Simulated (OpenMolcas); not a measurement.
# B3LYP/6-31G(d) (spherical functions) run of CH6AlNO (SMILES [CH3][Al]([NH2])[OH])

Wanted: the energy of CH6AlNO. 

The calculation is run with OpenMolcas 26.06.

## (1) The molecule

CH6AlNO has 10 atoms, charge 0, and is taken as a singlet. As SMILES, `[CH3][Al]([NH2])[OH]`. The C1–H5 distance was set to 1.969 Å, away from the relaxed value. At this shape a bond of the SMILES string is far longer than usual.

Bond lengths: C1–Al2 1.941 Å, Al2–N3 1.771 Å, Al2–O4 1.701 Å, C1–H6 1.094 Å, C1–H7 1.093 Å, N3–H8 1.007 Å, N3–H9 1.006 Å, O4–H10 0.955 Å. Angles: C1–Al2–N3 121.8°, C1–Al2–O4 118.1°, N3–Al2–O4 120.1°, Al2–C1–H6 110.9°, Al2–C1–H7 112.4°, Al2–N3–H8 123.8°, Al2–N3–H9 126.3°, Al2–O4–H10 124.7°, H6–C1–H7 107.7°, H8–N3–H9 109.9°.

## (2) A single-point energy at B3LYP/6-31G(d) (spherical functions)

mol.inp

```
&GATEWAY
BasLib=$CurrDir
Coord
10
angstrom
C       -0.959111       0.885407       0.724389
Al       0.657289      -0.185793       0.650389
N        0.794689      -1.727393       1.511089
O        1.962989       0.397507      -0.270111
H       -1.627800       1.276900      -1.085300
H       -0.767511       1.849607       1.204189
H       -1.760811       0.391607       1.278989
H        0.057389      -2.124793       2.070089
H        1.598489      -2.332993       1.523789
H        2.802089      -0.047293      -0.365811
Basis=6-31Gs
Group=NoSym
&SEWARD
GridInput
Grid=UltraFine
End of Grid
&SCF
KSDFT=B3LYP
Thresholds=1e-10 1e-07 1e-07 1e-05
PrOrbitals=1 1
```

The basis set 6-31G* is read from a file made from the Basis Set Exchange's data (not shown).

Run with:

```bash
export MOLCAS_MEM=1860
pymolcas mol.inp > mol.log
```

The log of the run:

```text
--- Start Module: gateway ---
[...]
--- Stop Module: gateway /rc=_RC_ALL_IS_WELL_ ---
--- Start Module: seward ---
[...]
      Basis functions           72
--- Stop Module: seward /rc=_RC_ALL_IS_WELL_ ---
[...]
--- Start Module: scf ---
[...]
       Convergence after  16 Iterations
[...]
::    Total KS-DFT energy                            -414.0885376429
[...]
      Total spin, S                                     0.0000000000
[...]
      Total electronic charge=   40.000000
      Total            charge=   -0.000000
[...]
      Dipole Moment (debye):
      Origin of the operator (angstrom)=    0.6538   -0.1761    0.6363
                   X=  8.3459E-01               Y= -2.0796E+00               Z=  1.8610E+00           Total=  2.9128E+00
      Quadrupole Moment (debye*angstrom):
[...]
--- Stop Module: scf /rc=_RC_ALL_IS_WELL_ ---
[...]
```

Run time: 16 s. Hardware: 1 thread of Intel Xeon 6975P-C (Granite Rapids), shared host; peak memory 0.42 GiB.

## (3) Outcome

Level: B3LYP/6-31G* (spherical functions).

| quantity | value |
| --- | --- |
| total energy | -414.08854 Eh |
| dipole moment | 2.91 D |
| HOMO energy | -6.77 eV |
| LUMO energy | -1.72 eV |
| HOMO–LUMO gap | 5.04 eV |

In words: Mulliken charges run from -0.89 on N3 to +0.81 on Al2.
